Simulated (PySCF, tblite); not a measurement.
# C6H7FN radical: geometry, infrared bands and EPR parameters

What infrared bands and EPR parameters should C6H7FN radical (`C[C@@H]1CC=C(F)C1=[N]`) show?

Programs: tblite 0.8.0 and PySCF 2.14.0, with density-fitted response routines of our own. Each step states its level of theory. These are calculated values for one molecule in the gas phase, unless marked as measured. Atoms count from 0, in the outputs and in this text.

## (1) The starting structure

15 atoms, charge 0, multiplicity 2; geometry from: force field or distance geometry start.

Bonds of the start (Å): C0–C1 1.50, C1–C2 1.53, C2–C3 1.48, C3–C4 1.31, C4–F5 1.36, C4–C6 1.47, C6–N7 1.27, C6–C1 1.51, C0–H8 1.12, C0–H9 1.09, C0–H10 1.12, C1–H11 1.08, C2–H12 1.10, C2–H13 1.11, C3–H14 1.10.

## (2) Geometry optimisation with GFN2-xTB

The job: settings as JSON, then the geometry in Å.

```
{"job": {"kind": "relax", "xc": "GFN2-xTB", "basis": "xTB"}, "charge": 0, "multiplicity": 2}
C     -1.273300     0.840000    -0.292000
C     -0.550400    -0.415500    -0.684500
C     -0.201200    -1.094600     0.644100
C      0.851800    -0.173500     1.136500
C      1.461100     0.439600     0.155500
F      2.470900     1.333300     0.306700
C      0.842900    -0.011600    -1.093800
N      1.385500    -0.046300    -2.246700
H     -0.473000     1.576400    -0.007000
H     -1.838400     1.240000    -1.135100
H     -1.902300     0.614600     0.602000
H     -1.047600    -1.050400    -1.402700
H      0.246000    -2.082000     0.483300
H     -1.080800    -1.136100     1.319500
H      1.104500    -0.025900     2.192300
```

Run with:

```
$ OMP_NUM_THREADS=1 python probes_run.py task.json out
```

The driver reads the jobs from task.json and runs them one after another.

The program printed:

```text
step      E/eV     max force
  0    -651.24126    4.957
  1    -651.32333    6.049
  2    -651.52818    0.996
  3    -651.56389    0.836
  4    -651.62747    0.517
  5    -651.65530    0.559
  6    -651.67636    0.382
  7    -651.69771    0.362
  8    -651.71704    0.372
  9    -651.73241    0.319
 10    -651.74591    0.358
 11    -651.76065    0.362
 12    -651.78024    0.378
 13    -651.80379    0.413
 14    -651.82519    0.299
 15    -651.84018    0.286
 16    -651.85283    0.285
 17    -651.86459    0.230
 18    -651.87307    0.208
 19    -651.87988    0.217
 20    -651.88791    0.236
 21    -651.89809    0.283
 22    -651.90911    0.277
 23    -651.91887    0.236
 24    -651.92730    0.308
 25    -651.93708    0.338
 26    -651.94974    0.319
 27    -651.96357    0.302
 28    -651.97589    0.238
 29    -651.98520    0.216
 30    -651.99200    0.489
 31    -651.99787    0.330
 32    -652.00462    0.180
 33    -652.01002    0.146
 34    -652.01232    0.163
 35    -652.01602    0.155
 36    -652.01857    0.132
 37    -652.02067    0.097
 38    -652.02206    0.094
 39    -652.02355    0.105
 40    -652.02516    0.104
 41    -652.02648    0.094
 42    -652.02744    0.080
 43    -652.02816    0.070
 44    -652.02895    0.064
 45    -652.02960    0.070
 46    -652.03052    0.093
 47    -652.03131    0.099
 48    -652.03193    0.066
 49    -652.03230    0.042
 50    -652.03254    0.036
 51    -652.03269    0.024
 52    -652.03277    0.018
 53    -652.03280    0.016
 54    -652.03283    0.016
 55    -652.03288    0.019
 56    -652.03291    0.016
 57    -652.03293    0.008
```

The steps of the relaxation: (not every step is listed)

```tsv
step	energy from step 0 (eV)	largest force (eV/Å)
0	0.0000	4.9568
1	-0.0821	6.0493
2	-0.2869	0.9964
3	-0.3226	0.8365
4	-0.3862	0.5173
5	-0.4140	0.5591
6	-0.4351	0.3818
7	-0.4565	0.3623
8	-0.4758	0.3719
12	-0.5390	0.3783
16	-0.6116	0.2848
20	-0.6467	0.2358
24	-0.6860	0.3078
28	-0.7346	0.2384
32	-0.7634	0.1802
36	-0.7773	0.1320
40	-0.7839	0.1038
44	-0.7877	0.0644
48	-0.7907	0.0664
52	-0.7915	0.0185
53	-0.7915	0.0159
54	-0.7916	0.0164
55	-0.7916	0.0187
56	-0.7917	0.0163
57	-0.7917	0.0083
```

Distances of close pairs at the start and the end, largest changes first:

```tsv
bond	before (Å)	after (Å)	change (Å)
C6–N7	1.275	1.222	-0.053
C1–C6	1.507	1.547	+0.039
C0–H8	1.124	1.088	-0.036
C0–H10	1.116	1.088	-0.028
C4–F5	1.357	1.332	-0.025
C0–C1	1.501	1.523	+0.022
C3–C4	1.307	1.328	+0.021
C3–H14	1.096	1.076	-0.020
```

The next job starts from the end point, and lists it.

## (3) Infrared spectrum with GFN2-xTB

The job: settings as JSON, then the geometry in Å.

```
{"job": {"kind": "ir", "xc": "GFN2-xTB", "basis": "xTB"}, "charge": 0, "multiplicity": 2}
C     -1.566493     0.739590    -0.531735
C     -0.470980    -0.318387    -0.528047
C     -0.175276    -0.876773     0.875215
C      1.211431    -0.427525     1.188361
C      1.753545     0.221014     0.163788
F      2.978688     0.742004     0.122068
C      0.853444     0.321946    -1.005196
N      1.078127     0.798225    -2.108026
H     -1.322236     1.544905     0.158141
H     -1.677795     1.161130    -1.527574
H     -2.513225     0.294730    -0.231255
H     -0.726719    -1.110309    -1.235622
H     -0.236662    -1.967661     0.896469
H     -0.885482    -0.493727     1.611754
H      1.695220    -0.621172     2.129745
```

The program printed:

```text
mode    cm-1     km/mol
  1      35.5      0.75
  2     212.7      0.29
  3     220.9      3.62
  4     242.2      2.52
  5     274.9      2.76
  6     341.5      2.04
  7     411.5      6.62
  8     465.9      6.34
  9     530.1      4.70
 10     642.4      0.38
 11     669.1      4.81
 12     766.7      3.22
 13     791.4     23.66
 14     881.8     15.63
 15     911.6      6.80
 16     929.8      1.49
 17    1027.9      6.78
 18    1035.2      2.57
 19    1073.9      1.35
 20    1123.9      0.89
 21    1170.1      1.26
 22    1185.3     35.95
 23    1202.8    165.20
 24    1228.7     24.81
 25    1281.9      2.44
 26    1290.7      3.95
 27    1403.4      4.51
 28    1456.0      5.00
 29    1481.8      4.67
 30    1492.3      3.33
 31    1680.2     42.40
 32    1798.6     27.41
 33    2950.5      6.43
 34    2965.7     24.75
 35    2976.3     17.44
 36    3024.8     21.05
 37    3034.9     23.61
 38    3051.3      8.86
 39    3126.1      8.92
```

Which atoms move in the most intense modes:

```tsv
cm⁻¹	km/mol	atoms
791	23.7	H14 72 %
1185	36.0	H11 22 %, C3 18 %, H14 13 %
1203	165.2	C4 41 %, H11 21 %, F5 12 %
1229	24.8	C4 25 %, H14 24 %, H11 14 %
1680	42.4	C4 49 %, C3 40 %
1799	27.4	C6 52 %, N7 41 %
2966	24.8	H11 76 %, H13 12 %
3035	23.6	H8 91 %
```

## (4) EPR parameters: B3LYP/pcH-1

The job, as its differences from that of step 3:

```diff
@@ -1,2 +1,2 @@
-{"job": {"kind": "ir", "xc": "GFN2-xTB", "basis": "xTB"}, "charge": 0, "multiplicity": 2}
+{"job": {"kind": "epr", "basis": "pcH-1"}, "charge": 0, "multiplicity": 2}
 C     -1.566493     0.739590    -0.531735
```

Method: UKS B3LYP, pcH-1 on C F H N, non-relativistic, mean-field spin-orbit, GIAO.

The program printed:

```text
UKS, coarse grid
  cycle   1  E = -387.30652547  |g| = 4.26e-01
  cycle   2  E = -387.21048841  |g| = 6.77e-01
  cycle   3  E = -387.37969309  |g| = 1.17e-01
  cycle   4  E = -387.38440300  |g| = 6.21e-02
  cycle   5  E = -387.38608837  |g| = 2.12e-02
  cycle   6  E = -387.38632942  |g| = 7.04e-03
  cycle   7  E = -387.38636747  |g| = 4.03e-03
  cycle   8  E = -387.38638073  |g| = 1.78e-03
  cycle   9  E = -387.38638784  |g| = 9.65e-04
UKS, final grid
  cycle   1  E = -387.38628655  |g| = 1.12e-03
  cycle   2  E = -387.38628653  |g| = 1.67e-03
  cycle   3  E = -387.38628770  |g| = 3.28e-04
  cycle   4  E = -387.38628786  |g| = 2.62e-04
  cycle   5  E = -387.38628808  |g| = 1.45e-04
  cycle   6  E = -387.38628809  |g| = 3.17e-05
  cycle   7  E = -387.38628809  |g| = 1.53e-05
E = -387.38628809 Eh   <S^2> = 0.7606 (exact 0.7500)
g shifts (ppm)      1          2          3
  rmc          -224       -224       -224
  gc             54         -1          7
  oz_so        -424        106       3412
  total        -594       -118       3196
hyperfine (MHz)  atom isotope    a_iso     a_fc   dipolar eigenvalues
    0   13C      -7.88      -7.88     -0.87     -0.06      0.93
    1   13C      79.97      79.97    -13.04    -12.64     25.69
    2   13C      -1.47      -1.47     -1.55     -0.94      2.49
    3   13C      -4.67      -4.67     -9.17      2.41      6.76
    4   13C     108.57     108.57    -12.81     -5.55     18.35
    5   19F       3.88       3.88    -17.43      3.02     14.41
    6   13C     -64.44     -64.44    -16.70     -0.73     17.43
    7   14N      21.50      21.50    -45.58    -34.38     79.96
    8    1H       2.67       2.67     -2.24     -1.44      3.68
    9    1H       0.26       0.26     -3.93     -2.80      6.73
   10    1H       6.22       6.22     -1.77     -0.89      2.66
   11    1H     -13.39     -13.39     -7.40     -1.60      9.00
   12    1H      -3.54      -3.54     -1.55     -1.11      2.66
   13    1H       1.42       1.42     -1.57     -0.96      2.53
   14    1H      10.37      10.37     -1.80     -0.03      1.84
```

Run time: 1.8 min. Hardware: 1 thread of Arm Neoverse N1, shared host; peak memory 1.1 GiB.

Principal g values 2.00173, 2.00220, 2.00551; g(iso) = 2.00315, against 2.00232 for a free electron.

Hyperfine couplings; where a row names several nuclei, a(iso) is their mean (it holds for fast rotation or exchange) and the dipolar term the largest among them:

```tsv
nuclei	isotope	a(iso) (MHz)	a(iso) (G, at g = 2.0023)	largest dipolar term (MHz)
C4	13C	108.6	38.7	18.4
C1	13C	80.0	28.5	25.7
C6	13C	-64.4	-23.0	17.4
N7	14N	21.5	7.7	80.0
H11	1H	-13.4	-4.8	9.0
H14	1H	10.4	3.7	1.8
C0	13C	-7.9	-2.8	0.9
C3	13C	-4.7	-1.7	-9.2
F5	19F	3.9	1.4	-17.4
H12	1H	-3.5	-1.3	2.7
H8, H9, H10	1H	3.1	1.1	6.7
C2	13C	-1.5	-0.5	2.5
H13	1H	1.4	0.5	2.5
```

Mulliken spin populations:

C0 0.00; C1 0.12; C2 0.01; C3 -0.04; C4 0.12; F5 0.00; C6 -0.15; N7 0.95; H8 0.00; H9 0.00; H10 0.00; H11 -0.01; H12 0.00; H13 0.00; H14 0.00

In first order the couplings over 0.8 MHz of 14N, 1H, 19F give 384 distinct lines over 30.3 G, if the averaged nuclei exchange fast; the same motion can average rows kept apart here too.

The fields below are evaluated on a grid from the run's orbitals.

ELF in a plane through or near 8 of the atoms.

Values, 10 rows by 14 columns:
```
0.00 0.00 0.00 0.00 0.00 0.00 0.00 0.00 0.00 0.00 0.00 0.00 0.00 0.00
0.00 0.00 0.00 0.00 0.00 0.00 0.11 0.16 0.05 0.00 0.00 0.00 0.00 0.00
0.00 0.00 0.04 0.27 0.28 0.01 0.57 0.73 0.51 0.03 0.00 0.00 0.00 0.00
0.00 0.01 0.50 0.74 0.81 0.13 0.48 0.68 0.12 0.07 0.96 0.62 0.01 0.00
0.00 0.00 0.32 0.52 0.45 0.24 0.56 0.37 0.19 0.77 0.99 0.80 0.04 0.00
0.00 0.00 0.04 0.34 0.54 0.57 0.16 0.28 0.63 0.16 0.83 0.38 0.03 0.00
0.00 0.00 0.85 1.00 0.96 0.50 0.76 0.93 0.08 0.47 0.99 0.93 0.05 0.00
0.00 0.00 0.03 0.36 0.07 0.02 0.86 0.99 0.64 0.00 0.06 0.01 0.00 0.00
0.00 0.00 0.00 0.00 0.00 0.00 0.03 0.07 0.01 0.00 0.00 0.00 0.00 0.00
0.00 0.00 0.00 0.00 0.00 0.00 0.00 0.00 0.00 0.00 0.00 0.00 0.00 0.00
```
The map spans 10.3 Å across and 10.1 Å up, centred on the molecule. Atoms in the plane (x, y in Å): C0 (1.8, 0.1), C3 (-1.6, -0.6), C4 (-1.6, 0.8), F5 (-2.6, 1.6), H9 (2.3, 1.0), H10 (2.4, -0.8), H13 (0.0, -1.8), H14 (-2.5, -1.1).

On the surface of density 0.002 e/bohr³ the electrostatic potential runs from -1.72 V near N7 to 1.24 V near H14.

The spin density lies nearest to N7 70 %; C6 8 % (beta excess); C1, C4 about 8 % each.

## (5) Results

```
                                                                  quantity                  value
                                 strongest single infrared mode (GFN2-xTB)  1203 cm⁻¹, 165 km/mol
                                              zero-point energy (GFN2-xTB)          72.0 kcal/mol
                                                            g(iso) (B3LYP)                2.00315
                                                                      ⟨S²⟩     0.761 (exact 0.75)
                                        largest a(iso) (averaged by class)   13C on C4, 108.6 MHz
potential on the surface of density 0.002 e/bohr³, 1st and 99th percentile     -1.72 V and 1.24 V
```

The optimisation took 57 steps and gained 0.792 eV; among the close pairs (by a distance rule), C6–N7 changed most, from 1.275 to 1.222 Å. All 39 modes are real, so the xTB geometry is a minimum. The strongest single mode, at 1203 cm⁻¹, is carried by C4, H11, F5. Unscaled tight-binding wavenumbers are off by several per cent, some by more. Its intensities can rank the bands wrongly. Most of the unpaired spin sits on N7 (0.95 e). The isotropic g lies 0.8 ppt above the free-electron value. The conformer search found further structures of the same energy, which may be mirror or relabelled copies of this one.
